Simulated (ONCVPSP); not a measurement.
**Copper: generating and testing an ONCV potential**

Aim: build the potential from the settings below, then test how well it stands in for the atom: other configurations, scattering, ghost states and the plane-wave cutoff that it needs.

Program: ONCVPSP 4.0.1.1 (patched build). Reference atom: PBE, scalar-relativistic, spherical and spin-unpolarised. All values are calculated.

**1. Settings**

Typed settings, in words:

* element: copper (Cu, Z = 29)
* type: optimised norm-conserving Vanderbilt (ONCV)
* frozen core: [Ne]
* valence charge: 19
* reference configuration: 3s2 3p6 3d10 4s0.75 (charge +0.25)
* partial waves: 3s+4s: rc 1.35 bohr, ncon 3, nbas 8, qcut 9.7 1/bohr, 2 projectors; 3p: rc 0.90 bohr, ncon 3, nbas 8, qcut 16.5 1/bohr, 3 projectors, debl 3.1 Ha; 3d: rc 1.55 bohr, ncon 5, nbas 10, qcut 10.7 1/bohr, 2 projectors, debl 1.9 Ha
* local potential: polynomial inside 0.75 bohr (lpopt 4, dvloc0 2 Ha)
* core correction: Teter function, fcfact 1.75, rcfact 1.15

An earlier all-electron run gives the scale for the radii.

All-electron outer shells of the reference configuration (PBE, scalar-relativistic, ld1.x):

| shell | level (eV) | outermost node (bohr) | outermost maximum (bohr) |
| --- | --- | --- | --- |
| 2p | -918.91 | – | 0.16 |
| 3s | -116.68 | 0.29 | 0.61 |
| 3p | -74.13 | 0.26 | 0.62 |
| 3d | -7.02 | – | 0.60 |
| 4s | -6.31 | 0.89 | 2.24 |
| 4p | -1.99 | 0.97 | 3.30 |

**2. Generation**

Cu.dat

```
# ATOM AND REFERENCE CONFIGURATION
# atsym  z   nc   nv     iexc    psfile
  Cu 29.00    3    4        4      upf
#
#   n    l    f
    1    0    2.00
    2    0    2.00
    2    1    6.00
    3    0    2.00
    3    1    6.00
    3    2   10.00
    4    0    0.75
#
# PSEUDOPOTENTIAL AND OPTIMIZATION
# lmax
    2
#
#   l,   rc,      ep,       ncon, nbas, qcut
    0    1.35    0.00    3    8    9.70
    1    0.90    0.00    3    8   16.50
    2    1.55    0.00    5   10   10.70
#
# LOCAL POTENTIAL
# lloc, lpopt,  rc(5),   dvloc0
    4    4    0.75    2.00
#
# VANDERBILT-KLEINMAN-BYLANDER PROJECTORs
# l, nproj, debl
    0    2    2.20
    1    3    3.10
    2    2    1.90
#
# MODEL CORE CHARGE
# icmod, fcfact, rcfact
    3    1.75    1.15
#
# LOG DERIVATIVE ANALYSIS
# epsh1, epsh2, depsh
   -6.00    5.00    0.04
#
# OUTPUT GRID
# rlmax, drl
    6.00    0.01
#
# TEST CONFIGURATIONS
# ncnf
    4
# nvcnf
#   n    l    f
    4
    3    0    2.00
    3    1    6.00
    3    2   10.00
    4    0    1.00
#
    4
    3    0    2.00
    3    1    6.00
    3    2   10.00
    4    0    0.00
#
    4
    3    0    2.00
    3    1    6.00
    3    2    9.00
    4    0    0.00
#
    4
    3    0    2.00
    3    1    6.00
    3    2    9.00
    4    0    2.00
#
```

On the command line:

```sh
$ oncvpsp.x < Cu.dat > Cu.out
```

Output in Cu.out (without the consistency checks and plot data):

```text
ONCVPSP  (Optimized Norm-Conservinng Vanderbilt PSeudopotential)
scalar-relativistic version 4.0.1.1, modified

#   n    l    f        energy (Ha)
    1    0    2.00    -3.2534727E+02
    2    0    2.00    -3.9115983E+01
    2    1    6.00    -3.3769214E+01
    3    0    2.00    -4.2880110E+00
    3    1    6.00    -2.7242434E+00
    3    2   10.00    -2.5817564E-01
    4    0    0.75    -2.3192806E-01

Reference configufation results
  iterations    31
  all-electron total energy (Ha)   -1.65479908D+03

Begin loop to  construct optimized pseudo wave functions
and semi-local pseudopoentials for all angular momenta

Calculating optimized projector #   1

 for l=   0

    Fraction of norm inside rc  0.975621
    Optimizing pswf for qcut=   9.69 a_B^-1,  ecut=  46.98 Ha
    Residual kinetic energy error=  1.47D-07 Ha

    Energy error per electron        Cutoff
         Ha          eV             Ha
         0.01000     0.27211       12.76
         0.00100     0.02721       16.68
         0.00010     0.00272       31.02
         0.00001     0.00027       37.73

Calculating optimized projector #   2

 for l=   0

    Fraction of norm inside rc  0.052448
    Optimizing pswf for qcut=   9.69 a_B^-1,  ecut=  46.98 Ha
    Residual kinetic energy error=  1.90D-07 Ha

    Energy error per electron        Cutoff
         Ha          eV             Ha
         0.01000     0.27211        8.81
         0.00100     0.02721       13.32
         0.00010     0.00272       29.83
         0.00001     0.00027       37.68

   Wellstate for l =  1  n =  4
     eigenvalue =   0.3758
     asymptotic potential =   0.8758
     half-point radius =  2.6579

   Wellstate for l =  1  n =  5
     eigenvalue =   3.4758
     asymptotic potential =   3.9758
     half-point radius =  2.2132

Calculating optimized projector #   1

 for l=   1

    Fraction of norm inside rc  0.731769
    Optimizing pswf for qcut=  16.51 a_B^-1,  ecut= 136.33 Ha
    Residual kinetic energy error=  6.12D-08 Ha

    Energy error per electron        Cutoff
         Ha          eV             Ha
         0.01000     0.27211       34.03
         0.00100     0.02721       70.20
         0.00010     0.00272       93.54
         0.00001     0.00027      109.19

Calculating optimized projector #   2

 for l=   1

    Fraction of norm inside rc  0.044783
    Optimizing pswf for qcut=  16.51 a_B^-1,  ecut= 136.33 Ha
    Residual kinetic energy error=  1.01D-08 Ha

    Energy error per electron        Cutoff
         Ha          eV             Ha
         0.01000     0.27211       26.43
         0.00100     0.02721       36.20
         0.00010     0.00272       76.93
         0.00001     0.00027       99.07

Calculating optimized projector #   3

 for l=   1

    Fraction of norm inside rc  0.039518
    Optimizing pswf for qcut=  16.51 a_B^-1,  ecut= 136.33 Ha
    Residual kinetic energy error=  3.03D-08 Ha

    Energy error per electron        Cutoff
         Ha          eV             Ha
         0.01000     0.27211       29.69
         0.00100     0.02721       40.21
         0.00010     0.00272       84.69
         0.00001     0.00027      104.78

   Wellstate for l =  2  n =  5
     eigenvalue =   1.6418
     asymptotic potential =   2.1418
     half-point radius =  3.9260

Calculating optimized projector #   1

 for l=   2

    Fraction of norm inside rc  0.831907
    Optimizing pswf for qcut=  10.69 a_B^-1,  ecut=  57.11 Ha
    Residual kinetic energy error=  1.59D-05 Ha

    Energy error per electron        Cutoff
         Ha          eV             Ha
         0.01000     0.27211       40.07
         0.00100     0.02721       46.85
         0.00010     0.00272       52.14
         0.00001     0.00027       82.36

Calculating optimized projector #   2

 for l=   2

    Fraction of norm inside rc  0.085485
    Optimizing pswf for qcut=  10.69 a_B^-1,  ecut=  57.11 Ha
    Residual kinetic energy error=  1.96D-05 Ha

    Energy error per electron        Cutoff
         Ha          eV             Ha
         0.01000     0.27211       37.82
         0.00100     0.02721       46.48
         0.00010     0.00272       52.70
         0.00001     0.00027       68.29

Construct Vanderbilt / Kleinmman-Bylander projectors

B matrix Hermiticity error, ll=   0
   1   2    4.3343E-04

  Orthonormal projector coefficients  9.3971E+00  2.3622E+00

B matrix Hermiticity error, ll=   1
   1   2    4.3834E-04
   1   3   -9.4619E-04
   2   3    1.5358E-04

  Orthonormal projector coefficients  5.7567E+00  5.4486E-01 -2.1441E-01

B matrix Hermiticity error, ll=   2
   1   2   -1.7525E-04

  Orthonormal projector coefficients -6.4418E+00 -2.7445E+00

Model core correction analysis
  based on d2Exc/dn_idn_j

d2excae - all-electron derivatives

   -4.334033D-02   -4.009848D-02   -2.764822D-02   -1.677936D-03
   -4.009866D-02   -3.843925D-02   -2.732692D-02   -2.043101D-03
   -2.764858D-02   -2.732713D-02   -2.478330D-02   -7.877070D-03
   -1.677733D-03   -2.042624D-03   -7.875043D-03   -3.769695D-02

d2excps - pseudofunction derivatives with no core correction

   -5.958654D-02   -4.262066D-02   -2.601839D-02   -2.761458D-03
   -4.262315D-02   -4.045907D-02   -2.812501D-02   -2.232603D-03
   -2.601856D-02   -2.812518D-02   -2.579013D-02   -7.642097D-03
   -2.762247D-03   -2.232143D-03   -7.640066D-03   -3.773720D-02

rms 2nd derivative error    4.263860E-03

rmatch, rhocmatch    0.3649   61.1506

Teter function model core charge with specified parameters

d2excps - pseudofunction derivatives with core correction

   -4.820191D-02   -4.123776D-02   -2.614007D-02   -2.128273D-03
   -4.123802D-02   -3.978798D-02   -2.799719D-02   -2.161200D-03
   -2.614028D-02   -2.799738D-02   -2.570944D-02   -7.651392D-03
   -2.128117D-03   -2.160735D-03   -7.649360D-03   -3.770184D-02

rms 2nd derivative error    1.476721E-03

Pseudoatom total energy -190.942960

Diagnostic tests using Vanderbilt-Kleinman-Bylander pseudopotentials
  1 or more projectors used as specified by nproj input data

   l    rcore       rmatch      e in        delta e   norm test  slope test

   0   1.3525947   1.3936624  -4.2880110   0.0000098   1.0002510   1.0002230
   0   1.3525947   1.3936624  -0.2319281   0.0000051   1.0000407   1.0000207

   1   0.9005441   0.9278866  -2.7242434  -0.0001307   1.0002374   1.0002533
   1   0.9005441   0.9278866   0.3757566  -0.0003448   1.0005417   1.0005417
   1   0.9005441   0.9278866   3.4757566  -0.0005907   1.0007069   1.0007069

   2   1.5521055   1.5992308  -0.2581756  -0.0000017   1.0001211   1.0001287
   2   1.5521055   1.5992308   1.6418244   0.0000304   1.0001863   1.0001863

 Testing for bound ghosts
   n   l    E NL Schr. Eq   E Basis Diag.   E Cutoff

   1   0       -4.288001       -4.288000    144.72
   2   0       -0.231923       -0.120974    144.72

   2   1       -2.724374       -2.723091    487.24

   3   2       -0.258177       -0.256212    230.19

 Testing for highly-localized positive-energy ghosts
       l    <radius>/rc     E Basis Diag.   E Cutoff

Test configuration 0

   n   l     f        eae           eps        diff
   1   0  2.0000 -325.34726657
   2   0  2.0000  -39.11598291
   2   1  6.0000  -33.76921395
   3   0  2.0000   -4.28801097   -4.28800116    9.81D-06
   3   1  6.0000   -2.72424340   -2.72437405   -1.31D-04
   3   2 10.0000   -0.25817564   -0.25817736   -1.72D-06
   4   0  0.7500   -0.23192806   -0.23192294    5.12D-06

    Total energies and differences
      AE_ref= -1.65479908D+03  AE_tst= -1.65479908D+03  dif=  0.00D+00
      PS_ref= -1.90942960D+02  PS_tst= -1.90942960D+02  dif=  2.69D-11
      PSP excitation error= -2.69D-11

Test configuration 1

   n   l     f        eae           eps        diff
   1   0  2.0000 -325.27451999
   2   0  2.0000  -39.04522397
   2   1  6.0000  -33.69828223
   3   0  2.0000   -4.21529237   -4.21528689    5.48D-06
   3   1  6.0000   -2.65123870   -2.65148307   -2.44D-04
   3   2 10.0000   -0.18516466   -0.18510377    6.09D-05
   4   0  1.0000   -0.16941097   -0.16947013   -5.92D-05

    Total energies and differences
      AE_ref= -1.65479908D+03  AE_tst= -1.65484922D+03  dif= -5.01D-02
      PS_ref= -1.90942960D+02  PS_tst= -1.90993065D+02  dif= -5.01D-02
      PSP excitation error= -3.37D-05

Test configuration 2

   n   l     f        eae           eps        diff
   1   0  2.0000 -325.59186900
   2   0  2.0000  -39.35290449
   2   1  6.0000  -34.00678728
   3   0  2.0000   -4.53200588   -4.53210214   -9.63D-05
   3   1  6.0000   -2.96913099   -2.96891691    2.14D-04
   3   2 10.0000   -0.50194273   -0.50220926   -2.67D-04

    Total energies and differences
      AE_ref= -1.65479908D+03  AE_tst= -1.65454971D+03  dif=  2.49D-01
      PS_ref= -1.90942960D+02  PS_tst= -1.90693691D+02  dif=  2.49D-01
      PSP excitation error=  1.05D-04

Test configuration 3

   n   l     f        eae           eps        diff
   1   0  2.0000 -326.21755518
   2   0  2.0000  -39.99094519
   2   1  6.0000  -34.64342349
   3   0  2.0000   -5.15541721   -5.15505298    3.64D-04
   3   1  6.0000   -3.58743895   -3.58730408    1.35D-04
   3   2  9.0000   -1.08881248   -1.08764877    1.16D-03

    Total energies and differences
      AE_ref= -1.65479908D+03  AE_tst= -1.65376575D+03  dif=  1.03D+00
      PS_ref= -1.90942960D+02  PS_tst= -1.89909803D+02  dif=  1.03D+00
      PSP excitation error=  1.73D-04

Test configuration 4

   n   l     f        eae           eps        diff
   1   0  2.0000 -325.46576020
   2   0  2.0000  -39.25781283
   2   1  6.0000  -33.90875409
   3   0  2.0000   -4.40982368   -4.40755583    2.27D-03
   3   1  6.0000   -2.84098750   -2.84036935    6.18D-04
   3   2  9.0000   -0.34980146   -0.34730236    2.50D-03
   4   0  2.0000   -0.21359831   -0.21405118   -4.53D-04

    Total energies and differences
      AE_ref= -1.65479908D+03  AE_tst= -1.65477676D+03  dif=  2.23D-02
      PS_ref= -1.90942960D+02  PS_tst= -1.90921895D+02  dif=  2.11D-02
      PSP excitation error=  1.26D-03
```

Wall time 7.3 s (1 thread of Neoverse-N1, shared host).

All-electron and pseudo partial waves u(r) = r·R(r), from the program's wave files:

```csv
r (bohr),3p AE,3p PS,3d AE,3d PS
0.078,-0.5285,0.0504,0.0591,0.0062
0.155,-0.6027,0.1909,0.2497,0.0458
0.232,-0.1913,0.4002,0.4805,0.1406
0.310,0.3358,0.6467,0.6837,0.2961
0.388,0.7717,0.8851,0.8308,0.4948
0.465,1.0556,1.0741,0.9208,0.7033
0.542,1.2026,1.1923,0.9642,0.8897
0.620,1.2443,1.2340,0.9727,1.0271
0.698,1.2128,1.2083,0.9567,1.0970
0.775,1.1385,1.1373,0.9258,1.1009
0.852,1.0414,1.0411,0.8861,1.0539
0.930,0.9337,0.9335,0.8413,0.9745
1.008,0.8257,0.8255,0.7948,0.8841
1.085,0.7240,0.7238,0.7490,0.7993
1.162,0.6299,0.6298,0.7045,0.7274
1.240,0.5438,0.5436,0.6612,0.6689
1.318,0.4671,0.4670,0.6202,0.6219
1.395,0.4006,0.4005,0.5821,0.5822
1.472,0.3425,0.3424,0.5464,0.5463
1.550,0.2914,0.2913,0.5125,0.5124
1.628,0.2475,0.2474,0.4808,0.4808
1.705,0.2102,0.2102,0.4517,0.4517
1.782,0.1783,0.1783,0.4245,0.4245
1.860,0.1508,0.1507,0.3989,0.3988
1.938,0.1273,0.1273,0.3749,0.3749
2.015,0.1076,0.1076,0.3529,0.3528
```

Densities times 4π (e/bohr³); a dash where the program caps the true core:

```csv
r (bohr),pseudo valence,true core,model core
0.078,24.01,–,95.88
0.232,40.34,–,39.49
0.388,61.85,41.04,5.377
0.542,65.51,2.572,0.1076
0.698,48.09,0.1475,0.002241
0.852,26.93,0.008697,1.056e-05
1.008,12.89,0.0005044,1.431e-05
1.162,6.182,3.112e-05,8.874e-06
1.318,3.216,1.933e-06,0
1.472,1.844,1e-07,0
1.628,1.117,0,0
1.782,0.7175,0,0
1.938,0.4792,0,0
```

**3. The configuration tests of the same run**

Excitation and ionisation energies from 3s2 3p6 3d10 4s0.75, with the error of the potential.

```tsv
valence configuration	charge	ΔE all-electron (eV)	error AE − PS (meV)
3s2 3p6 3d10 4s1	0	-1.364	-0.9
3s2 3p6 3d10 4s0	+1	6.786	+2.9
3s2 3p6 3d9 4s0	+2	28.118	+4.7
3s2 3p6 3d9 4s2	0	0.607	+34
```

**4. Scattering by logarithmic derivatives**

Taken from the files of the generation run. The phase is arctan(r·R′/R) of the radial function R, unwrapped, with energies in Ha. A pole is an energy at which the radial function vanishes at the test radius. The pseudo phase is shifted by a multiple of π to meet the all-electron one at the reference energy. Levels narrower than the energy grid can be missing from the poles. The last column is the largest difference on the grid between −0.5 and +0.5 Ha.

| channel | radius (bohr) | reference (Ha) | poles AE | poles PS | window around the reference with phases within 0.05 rad (Ha) | largest difference near zero (rad) |
| --- | --- | --- | --- | --- | --- | --- |
| s | 1.37 | -0.23 | -3.97 | -3.97 | the whole range | 0.000 |
| p | 0.91 | -2.72 | 0.87 | 0.87 | the whole range | 0.000 |
| d | 1.57 | -0.26 | 0.15 | 0.15 | the whole range | 0.000 |

Phases (rad) along the scan:

```csv
E (Ha),p AE,p PS,s AE,s PS
-5.96,0.420,0.420,1.157,1.156
-5.40,0.131,0.131,1.014,1.014
-4.84,-0.224,-0.224,0.346,0.346
-4.28,-0.573,-0.573,-1.357,-1.357
-3.72,-0.851,-0.851,-1.660,-1.660
-3.16,-1.050,-1.050,-1.772,-1.772
-2.60,-1.192,-1.192,-1.849,-1.849
-2.04,-1.295,-1.295,-1.922,-1.922
-1.48,-1.373,-1.373,-2.007,-2.007
-0.92,-1.435,-1.435,-2.120,-2.120
-0.36,-1.485,-1.485,-2.290,-2.290
0.20,-1.527,-1.527,-2.567,-2.567
0.76,-1.564,-1.564,-3.013,-3.014
1.32,-1.597,-1.597,-3.545,-3.547
1.88,-1.628,-1.628,-3.947,-3.949
2.44,-1.657,-1.657,-4.189,-4.191
3.00,-1.685,-1.685,-4.336,-4.339
3.56,-1.713,-1.713,-4.433,-4.436
4.12,-1.742,-1.742,-4.501,-4.504
4.68,-1.773,-1.773,-4.552,-4.556
```

**5. Plane-wave cutoff and ghosts**

From the same output: the cutoffs (Ha) at which the residual kinetic energy of the hardest occupied pseudo-wave falls to 1 and 0.1 mHa per electron are 70 Ha and 94 Ha.

The program's own ghost test: no bound ghost flagged; no localised positive-energy state flagged.

Cutoff (Ha) at which the first wave of each channel reaches a given error (Ha per electron):

```csv
error,s,p,d
1.0e-02,12.8,34.0,40.1
3.2e-03,14.5,40.0,43.7
1.0e-03,16.7,70.2,46.8
3.2e-04,25.8,83.3,49.7
1.0e-04,31.0,93.5,52.1
3.2e-05,34.6,102.1,54.8
1.0e-05,37.7,109.2,82.4
```

**6. Outcome**

```
                                                quantity                         value
  cutoffs for 1 and 0.1 mHa per electron, occupied waves               70 Ha and 94 Ha
                                            bound ghosts                    none found
                                          GHOST(+) flags            none at low energy
                            largest test error (AE − PS)  +34 meV, for 3s2 3p6 3d9 4s2
largest phase difference near zero energy, channels read                     0.000 rad
 rms error of d²Exc/dn², without and with the model core             4.26 and 1.48 mHa
```

What this shows: The worst unpolarised test, 3s2 3p6 3d9 4s2, is off by 34 meV on 0.6 eV; by total energies transferability rates as fair. It counts as very hard, with 70 Ha needed at the looser tolerance. At the looser tolerance the 3p wave is the slowest; 3d needs 47 Ha. No bound ghost shows below the valence levels. Near zero energy the phases of the channels with partial waves agree within 0.001 rad. All of this concerns the isolated atom, not yet a solid.
